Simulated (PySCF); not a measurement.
# TeNBr₃: structure of the singlet

Aim: relax TeNBr₃ as a singlet from a tetrahedral start, check by its vibrations whether the end is a minimum, and collect its spectrum and constants.

The runs use PySCF 2.14.0; B3LYP, basis Te def2-SVP with ECP28, N def2-SVP, Br def2-SVP, scalar-relativistic core potentials, no spin–orbit coupling, density fitting.

**1. Where the work starts**

5 atoms, charge 0, spin multiplicity 1.

Bond lengths: Te1–N2 1.880 Å, Te1–Br3 2.500 Å, Te1–Br4 2.500 Å, Te1–Br5 2.500 Å. Angles: N2–Te1–Br3 109.5°, N2–Te1–Br4 109.5°, N2–Te1–Br5 109.5°, Br3–Te1–Br4 109.5°, Br3–Te1–Br5 109.5°, Br4–Te1–Br5 109.5°.

```xyz
5
charge 0 multiplicity 1
Te    0.0000   -0.3667   -0.2594
N     0.0000   -1.9015   -1.3451
Br    2.0413   -0.3669    1.1840
Br   -2.0413   -0.3669    1.1840
Br    0.0000    1.6749   -1.7024
```

**2. Tetrahedral start, singlet: relaxation**

One driver script runs all steps and calls PySCF; scf.py shows how it sets up the SCF of each step. The optimiser is the driver's own. Before each start the driver seeks the lowest SCF state from one or more starting densities and follows internal instabilities, so scf.py alone need not reach the same state.

The program finds C3v symmetry in the start, which this walk keeps. The walk stops when the largest gradient is under 0.0003 Eh/bohr and the energy has settled too.

Input file scf.py:

```python
from pyscf import gto, scf, dft
mol = gto.M(atom='''
Te     0.000000    -0.366676    -0.259379
N      0.000000    -1.901493    -1.345078
Br     2.041264    -0.366938     1.184013
Br    -2.041264    -0.366938     1.184013
Br    -0.000000     1.674851    -1.702399''',
    basis={'Te': 'def2-SVP', 'N': 'def2-SVP', 'Br': 'def2-SVP'},
    ecp={'Te': 'def2-SVP'},
    charge=0, spin=0)
mf = dft.RKS(mol, xc='B3LYP')
mf.grids.atom_grid = (50, 194)
aux = {'Te': 'def2-universal-JKFIT', 'N': 'def2-universal-JKFIT', 'Br': 'def2-universal-JKFIT'}
mf = mf.density_fit(auxbasis=aux)
mf.kernel()
```

The optimiser's trace:

```
step   energy (Eh)  change (kJ/mol)  largest symmetric gradient (Eh/bohr)
   0  -8044.277717             0.00                               0.08223
   1  -8044.299686           -57.68                               0.02389
   2  -8044.305182           -72.11                               0.00530
   3  -8044.306087           -74.48                               0.00453
   4  -8044.306759           -76.25                               0.00197
   5  -8044.306823           -76.42                               0.00024
   6  -8044.306825           -76.42                               0.00004
```

The walk needed 39 s of wall time on 4 threads, shared host.

Positions (Å) and forces (eV/Å) along the way:

```
step 0
Te   0.000  -0.367  -0.259   0.000  -4.220  -3.004
N    0.000  -1.901  -1.345   0.000   1.564   1.115
Br   2.041  -0.367   1.184   0.735   0.640   0.982
Br  -2.041  -0.367   1.184  -0.735   0.640   0.982
Br   0.000   1.675  -1.702   0.000   1.375  -0.075
step 1
Te   0.000  -0.508  -0.359   0.000   0.255   0.173
N    0.000  -1.962  -1.388   0.000  -1.229  -0.867
Br   2.030  -0.296   1.226  -0.034   0.337   0.212
Br  -2.030  -0.296   1.226   0.034   0.337   0.212
Br   0.000   1.734  -1.644   0.000   0.301   0.270
step 3
Te   0.000  -0.612  -0.433   0.000   0.154   0.117
N    0.000  -2.095  -1.482   0.000  -0.004   0.002
Br   1.968  -0.196   1.253  -0.225   0.026  -0.156
Br  -1.968  -0.196   1.253   0.225   0.026  -0.156
Br   0.000   1.772  -1.530   0.000  -0.202   0.193
step 6
Te   0.000  -0.628  -0.445   0.000  -0.005   0.012
N    0.000  -2.112  -1.494   0.000  -0.003   0.003
Br   1.919  -0.169   1.238   0.007   0.002  -0.010
Br  -1.919  -0.169   1.238  -0.007   0.002  -0.010
Br   0.000   1.751  -1.476   0.000   0.004   0.006
```

It settles in C3v symmetry, 76.4 kJ/mol below the start, after 6 steps: Te–Br 2.593 Å (×3), Te–N 1.818 Å; Br–Te–Br 95.5° (×3), Br–Te–N 121.3° (×3).

**3. Frequencies**

On the finer grid the gradient is checked again; gradients at displacements of ±0.01 bohr then give force constants and infrared intensities.

scf.py, as its differences from that of step 2:

```diff
@@ -3,5 +3,5 @@
-Te     0.000000    -0.366676    -0.259379
-N      0.000000    -1.901493    -1.345078
-Br     2.041264    -0.366938     1.184013
-Br    -2.041264    -0.366938     1.184013
-Br    -0.000000     1.674851    -1.702399''',
+Te     0.000000    -0.628753    -0.444767
+N      0.000000    -2.112346    -1.494230
+Br     1.919677    -0.170218     1.237182
+Br    -1.919677    -0.170218     1.237182
+Br    -0.000000     1.749952    -1.477302''',
@@ -12 +12 @@
-mf.grids.atom_grid = (50, 194)
+mf.grids.atom_grid = (75, 302)
```

This SCF starts from the last density.

SCF at the final geometry:

```text
init E= -8044.30706796148
  HOMO = -0.29087315017451  LUMO = -0.20414656468143  gap/eV = 2.35995
cycle= 1 E= -8044.30706795705  delta_E= 4.43e-09  |g|= 0.000135  |ddm|= 0.00016
  HOMO = -0.290901589353643  LUMO = -0.204147405624774  gap/eV = 2.36070
cycle= 2 E= -8044.30706783793  delta_E= 1.19e-07  |g|= 0.000686  |ddm|= 0.000783
  HOMO = -0.290873837519451  LUMO = -0.204143956343515  gap/eV = 2.36004
cycle= 3 E= -8044.30706796131  delta_E= -1.23e-07  |g|= 3.71e-05  |ddm|= 0.000676
  HOMO = -0.290876432288289  LUMO = -0.204145510750116  gap/eV = 2.36007
cycle= 4 E= -8044.30706796178  delta_E= -4.69e-10  |g|= 1.65e-06  |ddm|= 4.92e-05
  HOMO = -0.290876489374235  LUMO = -0.204145614702924  gap/eV = 2.36007
cycle= 5 E= -8044.30706796179  delta_E= -5.46e-12  |g|= 6.38e-08  |ddm|= 1.58e-06
  HOMO = -0.290876484920458  LUMO = -0.204145614967828  gap/eV = 2.36007
Extra cycle  E= -8044.30706796179  delta_E= -5.46e-12  |g|= 2.11e-07  |ddm|= 3.33e-07
converged SCF energy = -8044.30706796179
```

The whole step took 78 s.

Geometry: C3v; Te–Br 2.593 Å (×3), Te–N 1.817 Å; Br–Te–Br 95.5° (×3), Br–Te–N 121.3° (×3).

Modes, for the most abundant isotopes:

| symmetry | ω (cm⁻¹) | IR (km/mol) | μ (u) |
| --- | --- | --- | --- |
| e | 54 | 0.0 | 72.40 |
| a1 | 96 | 0.5 | 76.53 |
| e | 144 | 1.0 | 18.16 |
| a1 | 214 | 9.6 | 75.42 |
| e | 219 | 111 | 61.44 |
| a1 | 898 | 9.0 | 15.39 |

Every mode is real; the point is a minimum.

Properties at this point:

```yaml
Dipole_moment: 1.54 D
Highest_occupied_level: -7.92 eV
Lowest_empty_level: -5.56 eV
Rotational_constants: 0.02029, 0.02029, 0.01449 cm⁻¹
Zero-point_energy: 12.2 kJ/mol
Principal_polarisabilities: 99.1, 112.9, 112.9 bohr³
Atomisation_energy_without_zero-point_energy: 592 kJ/mol
Principal_traceless_quadrupole_moments_about_the_centre_of_mass: -7.69, 3.85, 3.85 D Å
Entropy_at_298.15_K_and_1_bar: 410.0 J/(mol K)
Heat_capacity_Cp_at_298.15_K: 98.8 J/(mol K)
Enthalpy_at_298.15_K_above_0_K: 23.99 kJ/mol
Rotational_symmetry_number: 3
```

Populations by atom (charges in e):

```
   atom  Mulliken  Löwdin  polar tensor  Mayer order to Te1
    Te1      0.84    0.75          1.63                   –
     N2     -0.34   -0.42         -0.33                2.19
Br3,4,5     -0.17   -0.11         -0.43                0.74
```

Outer orbital energies (eV). occupied: -9.18, -9.18, -9.08, -8.71, -8.71, -8.57, -7.92, -7.92; empty: -5.56, -2.84, -2.84, -0.43.

Mulliken populations on Te1 (outside its core potential): s 3.68, p 8.99, d 10.49.

**4. Outcome**

```
                                 quantity                                                                       value
                                  minimum                                                                singlet, C3v
                                 geometry  Te–Br 2.593 Å (×3), Te–N 1.817 Å; Br–Te–Br 95.5° (×3), Br–Te–N 121.3° (×3)
                       wavenumbers (cm⁻¹)                       54 (e), 96 (a1), 144 (e), 214 (a1), 219 (e), 898 (a1)
                            dipole moment                                                                      1.54 D
     highest occupied, lowest empty level                                                             -7.92, -5.56 eV
               polar-tensor charge of Te1                                                                     +1.63 e
                        zero-point energy                                                                 12.2 kJ/mol
                      entropy at 298.15 K                                                             410.0 J/(mol K)
atomisation energy (no zero-point energy)                                                                  592 kJ/mol
```

In words: The molecule stays C3v, as typed, and the end point is a minimum. The strongest infrared band lies at 219 cm⁻¹ (e, mixed). Other starts or spin states, not run here, may lie lower. Modes under about 90 cm⁻¹ are uncertain by tens of cm⁻¹. Spin–orbit coupling is left out.

The search up to here took 2 min.
